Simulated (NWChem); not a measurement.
# A workflow on CH6BFOSi

Aim: a single-point energy (singlet CH6BFOSi, PBE0/6-31+G*), then the energy (singlet BFH2O, PBE0/6-31+G*), then the energy (singlet CH4Si, PBE0/6-31+G*), then a single-point energy (singlet BFH2O, PBE0/6-31+G*), then the energy (singlet CH4Si, PBE0/6-31+G*) of CH6BFOSi and its partners. 

The calculation is run with NWChem 7.3.0.

## 1. Starting point

The species is CH6BFOSi (11 atoms), typed as a singlet with charge 0.

Bond lengths: O1–B2 1.344 Å, B2–F3 1.332 Å, C6–Si7 1.892 Å, O1–H4 0.963 Å, B2–H5 1.192 Å, C6–H8 1.098 Å, C6–H9 1.091 Å, C6–H10 1.098 Å, Si7–H11 1.531 Å. Some angles: O1–B2–F3 120.3°, O1–B2–H5 120.1°, F3–B2–H5 119.6°, B2–O1–H4 113.4°, C6–Si7–H11 94.2°, Si7–C6–H8 109.7°, Si7–C6–H9 113.8°, Si7–C6–H10 109.5°, H8–C6–H9 109.0°, H8–C6–H10 105.5°.

## 2. A single-point energy at PBE0/6-31+G(d) (spherical functions, pair key c657fbdcba, separation 1.1) (run 1)

test.nw reads:

```
start test
title "CH6BFOSi"
memory stack 880 mb heap 220 mb global 1100 mb
geometry units angstroms noautosym nocenter noautoz
  O       -0.975380       0.172140       0.165160
  B        0.355020      -0.015460       0.209360
  F        1.029220      -0.308960      -0.901240
  H       -1.347180       0.072140      -0.717540
  H        0.938320       0.080140       1.244260
  C        2.221980      -0.523690       4.770630
  Si       0.822820       0.749650       4.816300
  H        2.292740      -0.959720       3.765880
  H        2.109980      -1.326790       5.500010
  H        3.182360      -0.019390       4.939400
  H        1.406100       1.597930       3.683270
end
basis spherical bse
  * library 6-31+G*
end
dft
  xc pbe0
  grid fine
  convergence energy 1e-08
  iterations 100
  mulliken
  noprint "final vectors analysis"
end
task dft energy
```

Launch:

```bash
$ nwchem test.nw > test.out
```

The log of the run:

```text
Northwest Computational Chemistry Package (NWChem) 7.3.0
             --------------------------------------------------------

           Job information
           ---------------

    nwchem branch   = 7.3.0
    use scalapack   = T
    input           = test.nw
    prefix          = test.
    data base       = ./test.db
    status          = startup
    nproc           =        1

           Memory information
           ------------------

    heap     =     28835836 doubles =      220.0 Mbytes
    stack    =    115343361 doubles =      880.0 Mbytes
    global   =    144179200 doubles =     1100.0 Mbytes (distinct from heap & stack)
    total    =    288358397 doubles =     2200.0 Mbytes
    verify   = yes
    hardfail = no

[... 40 lines left out ...]
            Nuclear Dipole moment (a.u.)
[... 106 lines left out ...]
          Convergence on energy requested:  1.00D-08
[... 26 lines left out ...]
          Spatial weights used:  Erf1
[... 4 lines left out ...]
          total energy or number of iterations.
[... 28 lines left out ...]
 2-e energy   =     366.857645
[... 41 lines left out ...]
      One electron energy =    -1071.682514837572
[... 2 lines left out ...]
 Nuclear repulsion energy =      170.979933147104
[... 29 lines left out ...]
 center of mass
 --------------
 x =   1.35926955 y =   0.22263600 z =   4.07358399

 moments of inertia (a.u.)
 ------------------
        2218.467626259685          57.677700481239        -427.141392637790
          57.677700481239        2456.623243821248        -172.325231645301
        -427.141392637790        -172.325231645301         418.951462263414

     Multipole analysis of the density
     ---------------------------------

     L   x y z        total         alpha         beta         nuclear
     -   - - -        -----         -----         ----         -------
     0   0 0 0     -0.000000    -24.000000    -24.000000     48.000000

     1   1 0 0      0.089959    -34.601937    -34.601937     69.293833
[... 8 lines of this table left out ...]
     2   0 0 2    -31.438437  -1004.037237  -1004.037237   1976.636037

 Task  times  cpu:       37.0s     wall:       37.0s
 Total times  cpu:       37.1s     wall:       37.1s
```

Wall time 38 s (1 thread of Intel Xeon Platinum 8259CL at 2.50GHz (Skylake/Cascade Lake), shared host); peak memory 0.12 GiB.

## 3. BFH2O: the energy at PBE0/6-31+G(d) (spherical functions, pair key c657fbdcba, separation 1.1) (run 2)

bfh2o.nw reads:

```
start bfh2o
title "BFH2O energy"
memory total 2200 mb
charge 0
geometry noautosym nocenter noautoz
 O     -0.975380     0.172140     0.165160
 B      0.355020    -0.015460     0.209360
 F      1.029220    -0.308960    -0.901240
 H     -1.347180     0.072140    -0.717540
 H      0.938320     0.080140     1.244260
end
basis spherical bse
 * library 6-31+G*
end
dft
 xc pbe0
 mult 1
 grid fine
 convergence energy 1e-08
 iterations 100
 mulliken
 print low
end
task dft energy
```

Launch:

```bash
$ nwchem bfh2o.nw > bfh2o.out
```

The log of the run:

```text
Northwest Computational Chemistry Package (NWChem) 7.3.0
             --------------------------------------------------------

           Job information
           ---------------

    nwchem branch   = 7.3.0
    use scalapack   = T
    input           = bfh2o.nw
    prefix          = bfh2o.
    data base       = ./bfh2o.db
    status          = startup
    nproc           =        1

           Memory information
           ------------------

    heap     =     72089600 doubles =      550.0 Mbytes
    stack    =     72089597 doubles =      550.0 Mbytes
    global   =    144179200 doubles =     1100.0 Mbytes (distinct from heap & stack)
    total    =    288358397 doubles =     2200.0 Mbytes
    verify   = yes
    hardfail = no

[... 38 lines left out ...]
            Nuclear Dipole moment (a.u.)
[... 85 lines left out ...]
   convergence    iter        energy       DeltaE   RMS-Dens  Diis-err    time
[... 11 lines left out ...]
         Total DFT energy =     -201.015668889223
      One electron energy =     -404.538129300659
           Coulomb energy =      162.940296472027
    Exchange-Corr. energy =      -23.693632099368
 Nuclear repulsion energy =       64.275796038777
[... 9 lines left out ...]
    Atom       Charge   Shell Charges
 -----------   ------   -------------------------------------------------------
    1 O    8     8.75   2.00  0.90  2.94  0.94  1.72  0.06  0.16  0.02
    2 B    5     4.37   2.00  0.56  1.38  0.17  0.07  0.03  0.02  0.15
    3 F    9     9.37   2.00  0.93  3.32  1.00  1.90  0.02  0.19  0.01
    4 H    1     0.50   0.47  0.03
    5 H    1     1.00   0.52  0.48

     -------------------------------------------
      Total Density - Lowdin Population Analysis
     -------------------------------------------

    Atom       Charge   Shell Charges
 -----------   ------   -------------------------------------------------------
    1 O    8     8.44   1.99  0.82  2.76  0.60  1.75  0.13  0.35  0.04
    2 B    5     4.87   1.97  0.38  1.23  0.24  0.57  0.07  0.05  0.35
    3 F    9     9.22   1.99  0.89  3.15  0.70  1.92  0.15  0.39  0.02
    4 H    1     0.59   0.42  0.17
    5 H    1     0.88   0.48  0.40

 Task  times  cpu:        5.5s     wall:        5.5s
 Total times  cpu:        5.6s     wall:        5.6s
```

Wall time 6.3 s (1 thread of Intel Xeon Platinum 8259CL at 2.50GHz (Skylake/Cascade Lake), shared host); peak memory 0.11 GiB.

## 4. CH4Si: a single-point energy at PBE0/6-31+G(d) (spherical functions, pair key c657fbdcba, separation 1.1) (run 3)

geom.nw reads:

```
start geom
memory stack 880 mb heap 220 mb global 1100 mb

geometry units angstrom noautosym nocenter noautoz
   C        2.221980      -0.523690       4.770630
   Si       0.822820       0.749650       4.816300
   H        2.292740      -0.959720       3.765880
   H        2.109980      -1.326790       5.500010
   H        3.182360      -0.019390       4.939400
   H        1.406100       1.597930       3.683270
end

basis spherical bse
   * library 6-31+G*
end

dft
   xc pbe0
   grid fine
   convergence energy 1e-08
   iterations 100
   mulliken
   print low
end

task dft
```

Launch:

```bash
$ nwchem geom.nw > geom.out
```

The log of the run:

```text
Northwest Computational Chemistry Package (NWChem) 7.3.0
             --------------------------------------------------------

           Job information
           ---------------

    nwchem branch   = 7.3.0
    use scalapack   = T
    input           = geom.nw
    prefix          = geom.
    data base       = ./geom.db
    status          = startup
    nproc           =        1

           Memory information
           ------------------

    heap     =     28835838 doubles =      220.0 Mbytes
    stack    =    115343355 doubles =      880.0 Mbytes
    global   =    144179200 doubles =     1100.0 Mbytes (distinct from heap & stack)
    total    =    288358393 doubles =     2200.0 Mbytes
    verify   = yes
    hardfail = no

[... 35 lines left out ...]
            Nuclear Dipole moment (a.u.)
[... 88 lines left out ...]
   convergence    iter        energy       DeltaE   RMS-Dens  Diis-err    time
[... 7 lines left out ...]
         Total DFT energy =     -329.741042154722
      One electron energy =     -550.961698591405
           Coulomb energy =      200.210873720210
    Exchange-Corr. energy =      -27.593859876259
 Nuclear repulsion energy =       48.603642592732
[... 18 lines left out ...]
     -------------------------------------------
      Total Density - Lowdin Population Analysis
     -------------------------------------------

    Atom       Charge   Shell Charges
 -----------   ------   -------------------------------------------------------
    1 C    6     6.90   1.99  0.57  1.92  0.46  1.55  0.11  0.26  0.04
    2 Si  14    13.70   2.00  1.99  5.87  0.90  1.38  0.49  0.66  0.16  0.14  0.11
    3 H    1     0.79   0.47  0.32
    4 H    1     0.80   0.48  0.33
    5 H    1     0.79   0.47  0.32
    6 H    1     1.02   0.49  0.53

 Task  times  cpu:        6.8s     wall:        6.8s
 Total times  cpu:        6.8s     wall:        6.8s
```

It took 7.5 s on 1 thread of Intel Xeon Platinum 8259CL at 2.50GHz (Skylake/Cascade Lake), shared host; peak memory 0.11 GiB.

## 5. BFH2O among ghost functions: the energy at PBE0/6-31+G(d) (spherical functions, pair key c657fbdcba, separation 1.1, with ghost functions) (run 4)

bfh2o.nw reads:

```
echo
start bfh2o
title "BFH2O"
memory stack 880 mb heap 220 mb global 1100 mb
geometry units bohr noautosym nocenter noautoz
   O     -1.84320107     0.32529746     0.31210717
   B      0.67089057    -0.02921517     0.39563306
   F      1.94494392    -0.58384978    -1.70309677
   H     -2.54580124     0.13632484    -1.35595408
   H      1.77316782     0.15144265     2.35131063
   bqC      4.198934    -0.989631     9.015184
   bqSi     1.554904     1.416633     9.101488
   bqH      4.332651    -1.813608     7.116482
   bqH      3.987284    -2.507270    10.393513
   bqH      6.013789    -0.036642     9.334113
   bqH      2.657144     3.019650     6.960372
end
basis spherical bse
   O library 6-31+G*
   B library 6-31+G*
   F library 6-31+G*
   H library 6-31+G*
   bqC library C 6-31+G*
   bqSi library Si 6-31+G*
   bqH library H 6-31+G*
end
dft
   xc pbe0
   grid fine
   convergence energy 1e-08
   iterations 100
   mulliken
   print low
end
task dft energy
```

Launch:

```bash
$ nwchem bfh2o.nw > bfh2o.out
```

The log of the run:

```text
============================== echo of input deck ==============================
[... 23 lines left out ...]
   convergence energy 1e-08
[... 29 lines left out ...]
    hardfail = no
[... 36 lines left out ...]
            Nuclear Dipole moment (a.u.)
[... 155 lines left out ...]
         Total DFT energy =     -201.015727213043
[... 1 line left out ...]
           Coulomb energy =      162.939964878513
[... 1 line left out ...]
 Nuclear repulsion energy =       64.275791422601
[... 9 lines left out ...]
    Atom       Charge   Shell Charges
 -----------   ------   -------------------------------------------------------
    1 O    8     8.75   2.00  0.90  2.94  0.94  1.73  0.06  0.16  0.02
    2 B    5     4.38   2.00  0.56  1.38  0.17  0.07  0.04  0.02  0.15
    3 F    9     9.37   2.00  0.93  3.32  1.00  1.90  0.02  0.18  0.01
[... 7 lines of this table left out ...]
   11 X    0     0.00   0.00  0.00

     -------------------------------------------
      Total Density - Lowdin Population Analysis
     -------------------------------------------

    Atom       Charge   Shell Charges
 -----------   ------   -------------------------------------------------------
    1 O    8     8.44   1.99  0.82  2.76  0.60  1.75  0.13  0.35  0.04
    2 B    5     4.86   1.97  0.38  1.23  0.24  0.57  0.07  0.05  0.35
    3 F    9     9.22   1.99  0.89  3.15  0.70  1.92  0.15  0.39  0.02
[... 7 lines of this table left out ...]
   11 X    0     0.00   0.00  0.00

 Task  times  cpu:       27.0s     wall:       27.0s
 Total times  cpu:       27.0s     wall:       27.0s
```

Run time: 28 s. Hardware: 1 thread of Intel Xeon Platinum 8259CL at 2.50GHz (Skylake/Cascade Lake), shared host; peak memory 0.12 GiB.

## 6. CH4Si among ghost functions: a single-point energy at PBE0/6-31+G(d) (spherical functions, pair key c657fbdcba, separation 1.1, with ghost functions) (run 5)

mol.nw reads:

```
start mol
title "CH4Si"
memory stack 880 mb heap 220 mb global 1100 mb
geometry units angstrom noautosym nocenter noautoz
  C      2.221980    -0.523690     4.770630
  Si     0.822820     0.749650     4.816300
  H      2.292740    -0.959720     3.765880
  H      2.109980    -1.326790     5.500010
  H      3.182360    -0.019390     4.939400
  H      1.406100     1.597930     3.683270
  bqO     -0.975380     0.172140     0.165160
  bqB      0.355020    -0.015460     0.209360
  bqF      1.029220    -0.308960    -0.901240
  bqH     -1.347180     0.072140    -0.717540
  bqH      0.938320     0.080140     1.244260
end
basis spherical bse
  C library 6-31+G*
  Si library 6-31+G*
  H library 6-31+G*
  bqO library O 6-31+G*
  bqB library B 6-31+G*
  bqF library F 6-31+G*
  bqH library H 6-31+G*
end
dft
  xc pbe0
  mult 1
  grid fine
  convergence energy 1e-08
  iterations 100
  mulliken
  print low
end
task dft
```

Launch:

```bash
$ nwchem mol.nw > mol.out
```

The log of the run:

```text
Northwest Computational Chemistry Package (NWChem) 7.3.0
             --------------------------------------------------------

           Job information
           ---------------

    nwchem branch   = 7.3.0
    use scalapack   = T
    input           = mol.nw
    prefix          = mol.
    data base       = ./mol.db
    status          = startup
    nproc           =        1

           Memory information
           ------------------

    heap     =     28835836 doubles =      220.0 Mbytes
    stack    =    115343361 doubles =      880.0 Mbytes
    global   =    144179200 doubles =     1100.0 Mbytes (distinct from heap & stack)
    total    =    288358397 doubles =     2200.0 Mbytes
    verify   = yes
    hardfail = no

[... 37 lines left out ...]
            Nuclear Dipole moment (a.u.)
[... 116 lines left out ...]
   convergence    iter        energy       DeltaE   RMS-Dens  Diis-err    time
[... 7 lines left out ...]
         Total DFT energy =     -329.741151522463
      One electron energy =     -550.958804940507
           Coulomb energy =      200.207428566299
    Exchange-Corr. energy =      -27.593417740987
 Nuclear repulsion energy =       48.603642592732
[... 9 lines left out ...]
    Atom       Charge   Shell Charges
 -----------   ------   -------------------------------------------------------
    1 C    6     6.94   2.00  0.65  2.11  0.78  1.30  0.04  0.03  0.02
    2 Si  14    13.68   2.00  2.00  5.96  1.18  1.45  0.65  0.25  0.05  0.04  0.09
    3 H    1     0.75   0.51  0.24
[... 7 lines of this table left out ...]
   11 X    0     0.00  -0.00  0.00

     -------------------------------------------
      Total Density - Lowdin Population Analysis
     -------------------------------------------

    Atom       Charge   Shell Charges
 -----------   ------   -------------------------------------------------------
    1 C    6     6.90   1.99  0.57  1.92  0.45  1.55  0.11  0.26  0.04
    2 Si  14    13.69   2.00  1.99  5.87  0.89  1.38  0.49  0.66  0.16  0.14  0.11
    3 H    1     0.79   0.47  0.32
[... 7 lines of this table left out ...]
   11 X    0     0.00   0.00  0.00

 Task  times  cpu:       28.6s     wall:       28.6s
 Total times  cpu:       28.6s     wall:       28.6s
```

Wall time 29 s (1 thread of Intel Xeon Platinum 8259CL at 2.50GHz (Skylake/Cascade Lake), shared host); peak memory 0.12 GiB.

## 7. Outcome

| quantity | value |
| --- | --- |
| run 1, PBE0/6-31+G*: total energy | -530.75722 Eh |
| run 1, PBE0/6-31+G*: dipole moment | 1.35 D |
| BFH2O: total energy | -201.01567 Eh |
| CH4Si: total energy | -329.74104 Eh |
| BFH2O among ghost functions: total energy | -201.01573 Eh |
| CH4Si among ghost functions: total energy | -329.74115 Eh |
| interaction energy of the rigid parts BFH2O and CH4Si (parts in their own basis) | -0.014 eV |
| interaction energy of the rigid parts BFH2O and CH4Si (parts in the whole basis, counterpoise) | -0.009 eV |

**Reading.** The interaction energy of the rigid parts BFH2O and CH4Si (parts in their own basis) is −0.01 eV (−1.3 kJ/mol): the parts attract. The interaction energy of the rigid parts BFH2O and CH4Si (parts in the whole basis, counterpoise) is −0.01 eV (−0.2 kcal/mol): the parts attract. The basis-set superposition error is 0.4 kJ/mol.
